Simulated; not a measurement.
# Co2Te2Mo2O: relaxing the atoms in a fixed cell

Wanted: the geometry at rest of Co2Te2Mo2O (derived from a known structure by a point defect), relaxing the atoms in a fixed cell, and its electronic structure there.

All numbers below are computed with an electronic-structure code (DFT, PBE, with U_eff = 2.8 eV on Co d, U_eff = 1.79 eV on Mo d, collinear spin, plane waves, PAW).

## Step 1: The structure

Cell: a = 5.540 Å, b = 5.224 Å, c = 9.187 Å, α = 90.35°, β = 90.59°, γ = 91.82°. First neighbours, in Å: Mo1: 1 O at 3.12, 2 Co at 3.25 to 3.31; Mo2: 2 Co at 3.10 to 3.45; Te3: 2 O at 2.94 to 3.66, 1 Te at 3.32, 3 Co at 3.47 to 3.58; Te4: 2 O at 3.18 to 3.33, 1 Te at 3.32, 2 Co at 3.37 to 3.45; Co5: 4 Mo at 3.10 to 3.81, 4 Te at 3.47 to 3.89; Co6: 4 Mo at 3.25 to 3.75, 4 Te at 3.37 to 3.86, 4 O at 3.59 to 4.02; O7: 4 Te at 2.94 to 3.66, 2 Mo at 3.12 to 3.77, 2 Co at 3.59 to 3.78.

Structure file:

```cif
data_structure
_symmetry_space_group_name_H-M 'P 1'
_symmetry_Int_Tables_number 1
_cell_length_a 5.5402
_cell_length_b 5.2242
_cell_length_c 9.1869
_cell_angle_alpha 90.353
_cell_angle_beta 90.591
_cell_angle_gamma 91.825
_cell_volume 265.74
loop_
_atom_site_label
_atom_site_type_symbol
_atom_site_fract_x
_atom_site_fract_y
_atom_site_fract_z
_atom_site_occupancy
Mo1 Mo 0.99954 0.98499 0.54992 1
Mo2 Mo 0.51490 0.51847 0.45042 1
Te1 Te 0.96533 0.98444 0.00750 1
Te2 Te 0.52578 0.53967 0.97752 1
Co1 Co 0.04909 0.50395 0.26124 1
Co2 Co 0.49695 0.02622 0.73996 1
O1 O 0.00694 0.57015 0.79226 1
```

The first density is read from a saved solution for the starting cell.

## Step 2: The walk to rest

Input file input.yaml:

```yaml
crystal:
  lattice:
    - [5.539402, -0.087319, -0.02849]
    - [-0.084135, 5.223474, -0.016365]
    - [-0.048052, -0.028646, 9.186708]
  atoms:
    - { symbol: Mo, position: [0.999537, 0.984989, 0.549925], spin: 2.0 }
    - { symbol: Mo, position: [0.514896, 0.518466, 0.450422], spin: 2.0 }
    - { symbol: Te, position: [0.965327, 0.98444, 0.007498] }
    - { symbol: Te, position: [0.52578, 0.539668, 0.977524] }
    - { symbol: Co, position: [0.049088, 0.50395, 0.261238], spin: 3.0 }
    - { symbol: Co, position: [0.496947, 0.026217, 0.739964], spin: 3.0 }
    - { symbol: O, position: [0.006937, 0.570151, 0.792257] }
kpoints:
  mp_grid: { grid: [3, 4, 2], shift: [0.5, 0.0, 0.5] }
magnetization:
  spin_polarized: true
scf:
  occupations: { method: fermi_dirac }
  lower_state_search: "off"
hamiltonian:
  pseudopotentials: { kind: paw }
  xc: pbe
  hubbard:
    projectors: all-electron-ortho-atomic
    sites:
      - { species: Co, l: d, u_eff: 2.8 }
      - { species: Mo, l: d, u_eff: 1.79 }
basis:
  ecutwfc: 420
  fft_grid_basis: typed
relax:
  max_steps: 40
  f_tol: 0.03
output:
  forces: true
  stress: true
  eigenvalues: true
  populations: true
  elf: true
  write_potential: true
  volumetric_format: npy
  dos:
    e_range: [-12, 8]
    de: 0.05
    projected: { site_lists: { Co: [Co], Mo: [Mo], O: [O], Te: [Te] } }
    method: { smearing: { sigma: 0.1, scheme: gaussian } }
  write_density: true
  bader: false
checkpoint:
  read: saved_state
```

Command:

```
$ dft run input.yaml --threads 2 --pin off --max-ram 4096MiB --backend cpu --events-out ev --progress --plain --runs-dir out
```

Log:

```text
[... 2 lines left out ...]
Warning: RAYON_NUM_THREADS=2 ignored (pool sized by the plan → 2); use --threads N
Mo: projections on atomic orbitals take those of the free atom [Ar 3d10] 4s2 4p6 4d5 5s1, of charge +0.00 (hamiltonian.pseudopotentials.projection_atoms); the dataset's partial waves leave at most 6.0e-6 of an orbital's norm unspanned inside its sphere
Te: projections on atomic orbitals take those of the free atom [Kr] 4d10 5s2 5p4, of charge +0.00 (hamiltonian.pseudopotentials.projection_atoms); the dataset's partial waves leave at most 7.8e-6 of an orbital's norm unspanned inside its sphere
Co: projections on atomic orbitals take those of the free atom [Ne] 3s2 3p6 3d7 4s2, of charge +0.00 (hamiltonian.pseudopotentials.projection_atoms); the dataset's partial waves leave at most 1.4e-6 of an orbital's norm unspanned inside its sphere
O: projections on atomic orbitals take those of the free atom [He] 2s2 2p4, of charge +0.00 (hamiltonian.pseudopotentials.projection_atoms); the dataset's partial waves leave at most 1.9e-8 of an orbital's norm unspanned inside its sphere
Engine: dft, x86_64-unknown-linux-gnu
Pseudopotentials: kind: paw
Pseudopotential: Mo, paw, valence charge 14, recommended cutoff 420 eV (normal), Mo.paw
Pseudopotential: Te, paw, valence charge 16, recommended cutoff 420 eV (normal), Te.paw
Pseudopotential: Co, paw, valence charge 17, recommended cutoff 420 eV (normal), Co.paw
Pseudopotential: O, paw, valence charge 6, recommended cutoff 420 eV (normal), O.paw
Functional definition: PBE
  parameter kappa = 0.804
  parameter beta = 0.06672455060314922
  exchange = pbe_x(kappa = kappa, mu = beta*pi^2/3)
  correlation = pbe_c(beta = beta)
Crystal: 7 atoms, lattice volume = 265.739 Å³
Basis set: ecut = 420 eV, 5191 PW (Γ), exchange–correlation on 80×72×128 points (8 copies of the dense FFT grid, shifted against one another)
Bands: 66, of which v1, the nominal top of the filled ones, is band 50 counted from 1 (49 counted from 0)
Symmetry: 1 space group operations
Space group: P1 (ITA 1), of the structure as read, at distance tolerance 6.4e-5 Å
Magnetic group: BNS 1.1 (UNI 1), of the structure as read, at distance tolerance 6.4e-5 Å
k-points: 12 of 24 (time reversal used)
Non-local potential: Mo, projectors of the file, l = 0: 3, l = 1: 2, l = 2: 2, l = 3: 1
Non-local potential: Te, projectors of the file, l = 0: 2, l = 1: 2, l = 2: 2, l = 3: 2
Non-local potential: Co, projectors of the file, l = 0: 3, l = 1: 2, l = 2: 3, l = 3: 1
Non-local potential: O, projectors of the file, l = 0: 2, l = 1: 2, l = 2: 1
PAW form: soft (Blöchl's): semilocal exchange-correlation on the pseudo side does not see the compensation charge
PAW one-centre angular grid: Mo, 590 points (default); XC on 64 Gauss nodes
PAW one-centre angular grid: Te, 590 points (default); XC on 64 Gauss nodes
PAW one-centre angular grid: Co, 590 points (default); XC on 64 Gauss nodes
PAW one-centre angular grid: O, 110 points (default); XC on 64 Gauss nodes
Initial density: read from a saved state, or passed on in memory by an earlier SCF of this step, an earlier step, the calling program or the single point that the run made first
Starting moments: Σ|m| = 10 μB on 4 of 7 sites; this step starts from the density that it was given
Initial wavefunctions: pseudopotential atomic-orbital guess
Functional: x = pbe(κ = 0.804, μ = 0.2195149727645171), c = pbe(β = 0.06672455060314922)
iter 1 solved again at ethr=5.45e-5 eV; its pass at ethr=3.10e-3 eV (dr2=5.45e-2 eV) is discarded
SCF iter   1: F=—  HF=-34669.066678 eV  |F-HF|=—  |Δ(HF+E_count)|=         —  Δρ=1.33e-2 (↑2.86e-3 ↓1.33e-2)  dr2=5.58e-2  dr2_m=1.24e-1  M=2.965 μB ∫|m|=15.225 μB  β_m=0.30  ethr=5.45e-5  ⟨swp⟩=2.0  Hψ=7666  notcnv=0
preconditioner: auto → Kerker (q_TF=auto, 2.318 Å⁻¹)  [metal: Δε(μ)=0.020 eV  Ē_g=5.590 eV  σ=0.100 eV  W_gap=0.05  n_scr=48 (ndim 8)  ℏωp=15.6 eV  f_vac=0.082  D(μ)=6.80/eV (n_scr^D=42)]
spin=Collinear: Kerker preconditioning applied to the charge; magnetization (m = ρ↑ − ρ↓) channel mixes plain (no charge-response kernel on spin).
SCF iter   2: F=—  HF=-34669.447888 eV  |F-HF|=—  |Δ(HF+E_count)|=   3.81e-1  Δρ=9.33e-3 (↑2.35e-3 ↓9.33e-3)  dr2=2.51e-2  dr2_m=6.12e-2  M=3.051 μB ∫|m|=15.203 μB  β_m=0.30  ethr=5.45e-5  ⟨swp⟩=2.0  Hψ=2496  notcnv=0
SCF iter   3: F=—  HF=-34669.609496 eV  |F-HF|=—  |Δ(HF+E_count)|=   1.62e-1  Δρ=6.59e-3 (↑1.45e-3 ↓6.59e-3)  dr2=9.38e-3  dr2_m=2.96e-2  M=3.068 μB ∫|m|=15.266 μB  β_m=1.00  ethr=2.51e-5  ⟨swp⟩=2.0  Hψ=2508  notcnv=0
SCF iter   4: F=—  HF=-34669.844352 eV  |F-HF|=—  |Δ(HF+E_count)|=   2.35e-1  Δρ=1.87e-3 (↑1.87e-3 ↓1.83e-3)  dr2=8.93e-3  dr2_m=5.96e-4  M=3.091 μB ∫|m|=15.309 μB  β_m=1.00  ethr=9.38e-6  ⟨swp⟩=2.5  Hψ=3256  notcnv=0
SCF iter   5: F=—  HF=-34669.883407 eV  |F-HF|=—  |Δ(HF+E_count)|=   3.91e-2  Δρ=1.46e-3 (↑1.46e-3 ↓1.39e-3)  dr2=4.10e-3  dr2_m=1.49e-4  M=3.079 μB ∫|m|=15.329 μB  β_m=1.00  ethr=8.93e-6  ⟨swp⟩=2.0  Hψ=2140  notcnv=0
SCF iter   6: F=—  HF=-34669.953876 eV  |F-HF|=—  |Δ(HF+E_count)|=   7.05e-2  Δρ=2.65e-4 (↑2.65e-4 ↓1.94e-4)  dr2=3.82e-4  dr2_m=4.65e-5  M=3.066 μB ∫|m|=15.346 μB  β_m=0.30  ethr=4.10e-6  ⟨swp⟩=2.0  Hψ=2580  notcnv=0
SCF iter   7: F=—  HF=-34669.954991 eV  |F-HF|=—  |Δ(HF+E_count)|=   1.11e-3  Δρ=1.84e-4 (↑1.84e-4 ↓1.14e-4)  dr2=1.38e-4  dr2_m=2.97e-5  M=3.062 μB ∫|m|=15.347 μB  β_m=0.30  ethr=3.82e-7  ⟨swp⟩=2.0  Hψ=2002  notcnv=0
SCF iter   8: F=—  HF=-34669.955319 eV  |F-HF|=—  |Δ(HF+E_count)|=   3.29e-4  Δρ=1.14e-4 (↑9.85e-5 ↓1.14e-4)  dr2=2.27e-4  dr2_m=8.01e-6  M=3.064 μB ∫|m|=15.346 μB  β_m=0.30  ethr=1.38e-7  ⟨swp⟩=2.7  Hψ=2725  notcnv=0
SCF iter   9: F=—  HF=-34669.955377 eV  |F-HF|=—  |Δ(HF+E_count)|=   5.74e-5  Δρ=9.03e-5 (↑5.99e-5 ↓9.03e-5)  dr2=2.53e-5  dr2_m=1.18e-5  M=3.060 μB ∫|m|=15.349 μB  β_m=0.30  ethr=1.38e-7  ⟨swp⟩=2.0  Hψ=1723  notcnv=0
Mixer restart at iter 9: flushing history
spin-set hold released at iteration 9 (site moments contracting): the magnetisation degrees of freedom join the quasi-Newton model from the next iteration; the mixer history was flushed
SCF iter  10: F=—  HF=-34669.955471 eV  |F-HF|=—  |Δ(HF+E_count)|=   9.43e-5  Δρ=7.81e-5 (↑7.81e-5 ↓6.79e-5)  dr2=1.66e-5  dr2_m=1.18e-5  M=3.058 μB ∫|m|=15.352 μB  β_m=0.65  ethr=2.53e-8  ⟨swp⟩=2.0  Hψ=1880  notcnv=0
SCF iter  11: F=—  HF=-34669.955507 eV  |F-HF|=—  |Δ(HF+E_count)|=   3.57e-5  Δρ=5.45e-5 (↑4.27e-5 ↓5.45e-5)  dr2=1.59e-5  dr2_m=3.19e-6  M=3.057 μB ∫|m|=15.354 μB  β_m=0.79  ethr=1.66e-8  ⟨swp⟩=2.0  Hψ=2117  notcnv=0
SCF iter  12: F=—  HF=-34669.955528 eV  |F-HF|=—  |Δ(HF+E_count)|=   2.18e-5  Δρ=1.28e-4 (↑1.28e-4 ↓7.87e-5)  dr2=9.87e-5  dr2_m=1.06e-5  M=3.048 μB ∫|m|=15.360 μB  β_m=0.43  ethr=1.59e-8  ⟨swp⟩=2.0  Hψ=2180  notcnv=0  recentre
SCF iter  13: F=—  HF=-34669.955520 eV  |F-HF|=—  |Δ(HF+E_count)|=   8.29e-6  Δρ=4.17e-5 (↑3.35e-5 ↓4.17e-5)  dr2=8.22e-6  dr2_m=1.14e-6  M=3.053 μB ∫|m|=15.357 μB  β_m=0.46  ethr=1.59e-8  ⟨swp⟩=2.0  Hψ=2786  notcnv=0
SCF iter  14: F=—  HF=-34669.955525 eV  |F-HF|=—  |Δ(HF+E_count)|=   4.83e-6  Δρ=1.94e-5 (↑1.94e-5 ↓1.08e-5)  dr2=1.41e-6  dr2_m=3.62e-7  M=3.050 μB ∫|m|=15.360 μB  β_m=0.73  ethr=8.22e-9  ⟨swp⟩=2.0  Hψ=2178  notcnv=0
SCF iter  15: F=—  HF=-34669.955526 eV  |F-HF|=—  |Δ(HF+E_count)|=   9.32e-7  Δρ=2.04e-5 (↑1.36e-5 ↓2.04e-5)  dr2=2.15e-6  dr2_m=9.43e-8  M=3.049 μB ∫|m|=15.361 μB  β_m=0.54  ethr=1.41e-9  ⟨swp⟩=2.0  Hψ=2786  notcnv=0
SCF iter  16: F=-34669.955526 eV  HF=-34669.955526 eV  |F-HF|=7.62e-8  |Δ(HF+E_count)|=   1.29e-7  Δρ=4.58e-6 (↑4.45e-6 ↓4.58e-6)  dr2=7.74e-8  dr2_m=3.22e-8  M=3.049 μB ∫|m|=15.361 μB  ethr=1.00e-10  ⟨swp⟩=7.0  Hψ=9491  notcnv=0
SCF 1 converged in 16 iterations: F = -34669.955526 eV  dr2 = 7.74e-8
relax step   1: F+E_penalty+E_count = -34669.95552590 eV  Δ(F+E_penalty+E_count) = +0.000e0 eV  max|allowed force component| = 8.491e-1 eV/Å  Δτ_max = 0.0000 Å  (16 SCF iters, accepted)
[... from here on, the SCF cycles and remarks between the steps are left out, and one step in 5 is shown ...]
relax step   2: F+E_penalty+E_count = -34670.54442980 eV  Δ(F+E_penalty+E_count) = -5.889e-1 eV  max|allowed force component| = 1.561e0 eV/Å  Δτ_max = 0.1999 Å  (12 SCF iters, dr2 threshold 4.51e-5 eV, accepted)
relax step   5: F+E_penalty+E_count = -34673.56885041 eV  Δ(F+E_penalty+E_count) = -8.223e-1 eV  max|allowed force component| = 1.976e0 eV/Å  Δτ_max = 0.1990 Å  (36 SCF iters, dr2 threshold 1.00e-4 eV, accepted)
relax step  10: F+E_penalty+E_count = -34674.87079796 eV  Δ(F+E_penalty+E_count) = -1.037e-1 eV  max|allowed force component| = 2.759e-1 eV/Å  Δτ_max = 0.2000 Å  (40 SCF iters, dr2 threshold 2.04e-5 eV, accepted)
relax step  15: F+E_penalty+E_count = -34675.78568531 eV  Δ(F+E_penalty+E_count) = -2.201e-1 eV  max|allowed force component| = 6.706e-1 eV/Å  Δτ_max = 0.1983 Å  (29 SCF iters, dr2 threshold 1.00e-4 eV, accepted)
relax step  20: F+E_penalty+E_count = -34676.61442008 eV  Δ(F+E_penalty+E_count) = -1.457e-1 eV  max|allowed force component| = 2.976e-1 eV/Å  Δτ_max = 0.1958 Å  (28 SCF iters, dr2 threshold 4.77e-5 eV, accepted)
relax step  25: F+E_penalty+E_count = -34676.98443065 eV  Δ(F+E_penalty+E_count) = -2.553e-2 eV  max|allowed force component| = 3.054e-1 eV/Å  Δτ_max = 0.1692 Å  (25 SCF iters, dr2 threshold 3.57e-5 eV, accepted)
relax step  30: F+E_penalty+E_count = -34677.04457607 eV  Δ(F+E_penalty+E_count) = +2.288e-3 eV  max|allowed force component| = 2.364e-1 eV/Å  Δτ_max = 0.1974 Å  (68 SCF iters, rejected (line search))
relax step  35: F+E_penalty+E_count = -34677.07013076 eV  Δ(F+E_penalty+E_count) = -1.839e-3 eV  max|allowed force component| = 4.708e-2 eV/Å  Δτ_max = 0.0524 Å  (46 SCF iters, accepted)
relax step  40: F+E_penalty+E_count = -34677.47799419 eV  Δ(F+E_penalty+E_count) = -2.589e-1 eV  max|allowed force component| = 5.803e-1 eV/Å  Δτ_max = 0.1947 Å  (88 SCF iters, accepted)
Step failed. What follows is not a result of the run: it is the report of the last solve that finished, which converged after 88 SCF iterations.
Magnetization: 4.0923 μB (52.0461 up, 47.9539 down)
Absolute magnetization: 10.3996 μB (∫|ρ↑−ρ↓|, with the PAW one-centre terms)
Spin contamination: 2.9364 ħ² per cell (⟨S²⟩ above its minimum at these occupations)
Per-site moments (μB) at R_I (Å): [(1.4787852428622315, 0.8205993547759745), (-2.2864608871259864, 1.116853541630996), (0.032991190644136026, 0.8460999152594356), (0.0464918533906706, 1.1102194331400277), (1.8961220404539916, 1.0610293635623165), (2.0279130721119123, 1.072265405500549), (0.02755830952059193, 0.8205993547759745)]
Free energy (F): -34677.477994 eV
Harris-Foulkes:  -34677.477994 eV  (|F-HF|=3.11e-8)
Internal energy: -34677.381350 eV  (E = F + TS)
E sigma→0 (E₀):  -34677.429672 eV
Entropy (-TS):   -0.096644 eV (-13.806 meV/atom)
Fermi energy:    4.453861 eV
--- Per-component energies (eV) ---
  E_band       = -2247.893480
  E_kinetic    = 2309.013193
  E_local      = -27982.674683  (includes V_loc(G=0)·N_el)
  E_nonlocal   = 652.303330
  E_hartree    = 13017.760651
  E_xc         = -994.041141
  E_vxc        = -1152.308341  (∫ρ·V_xc dr)
  E_hubbard    = 3.972805  (on-site DFT+U / exact-exchange correction)
  E_vhub       = -22.818971  (the Hubbard potential's part of the band-sum identity)
  E_paw        = -18931.998245  (= ΣΔE_a)
  E_vpaw       = -2086.934593  (= ΣTr[D̂ρ^β])
  E_aug_tail   = 0.002205  (compensation charges beyond the density's cutoff)
  E_ewald      = -2751.719465
  E_smearing   = -0.096644  (= −TS)
  E_closure    = -0.000000  (closes the sum)
  Σ components = -34677.477994   (vs F -34677.477994, Δ=0.00e0)
--- Forces (eV/Å), atoms counted from 1 ---
  atom   1  Mo     0.06697764     0.09278262     0.47180667
  atom   2  Mo     0.06604352     0.03417514     0.58025699
  atom   3  Te    -0.42416216     0.30626159    -0.05241752
  atom   4  Te     0.07587810    -0.24743313    -0.41849469
  atom   5  Co     0.43996696    -0.15410944    -0.21170408
  atom   6  Co    -0.06238918    -0.08189568    -0.13630562
  atom   7  O     -0.16231999     0.05022479    -0.23321470
  max |Σ_I F_I| component: 7.29e-5 eV/Å
--- Stress (GPa, compression-positive) ---
        0.770171       0.453853      -0.656987
        0.453828      -2.105703       0.139609
       -0.656933       0.139516      -0.992827
  P = ⅓ Tr σ = -0.7761 GPa (-7.761 kbar)
--- Band table (eV; the first three rows and the last of 24) ---
[... 4 lines left out ...]
End of that report.
Error: geometry relaxation did not converge after 40 steps: max|allowed force component| = 5.80e-1 eV/Å (threshold 3.0e-2). Raise `relax.max_steps` over both its present limit and 40, loosen `relax.f_tol`, or start from a geometry closer to equilibrium. Where this run's directory can be resumed (`checkpoint.write`), a resume goes on for up to `relax.max_steps` more
```

Wall time 37 min (2 threads of Intel Xeon 6975P-C (Granite Rapids), shared host); peak memory 0.93 GiB.

The steps of the relaxation, one in 2:

| step | energy from step 1 (eV/cell) | largest force component (eV/Å) |
| --- | --- | --- |
| 1 | 0.0000 | 0.8491 |
| 3 | -1.6502 | 2.3599 |
| 5 | -3.6133 | 1.9758 |
| 7 | -4.4004 | 0.5423 |
| 9 | -4.8116 | 0.2548 |
| 11 | -5.0691 | 0.2878 |
| 13 | -5.4015 | 0.3299 |
| 15 | -5.8302 | 0.6706 |
| 17 | -6.1729 | 0.3210 |
| 19 | -6.5132 | 0.2510 |
| 21 | -6.7646 | 0.2691 |
| 23 | -6.9642 | 0.3280 |
| 25 | -7.0289 | 0.3054 |
| 27 | -7.0619 | 0.2046 |
| 29 | -7.0913 | 0.0684 |
| 31 | -7.1007 | 0.0731 |
| 33x | -7.1078 | 0.1507 |
| 35 | -7.1146 | 0.0471 |
| 37 | -7.1252 | 0.0956 |
| 39 | -7.2636 | 0.3812 |
| 40 | -7.5225 | 0.5803 |

Step 1 is the start. 2 steps were tried and not accepted (marked x). The run ended unconverged after 40 steps.

The atom that moved most is Co5, by 3.15 Å.

## Step 3: What came out

| quantity | value |
| --- | --- |
| outcome | not converged |
| moves | 37 |
| energy gained | 1074.6 meV/atom |
| largest move | 3.15 Å (Co5) |
| largest force component at the last step | 0.580 eV/Å |

In words: The relaxation was cut short, so its last geometry is no minimum and no property is read from it.
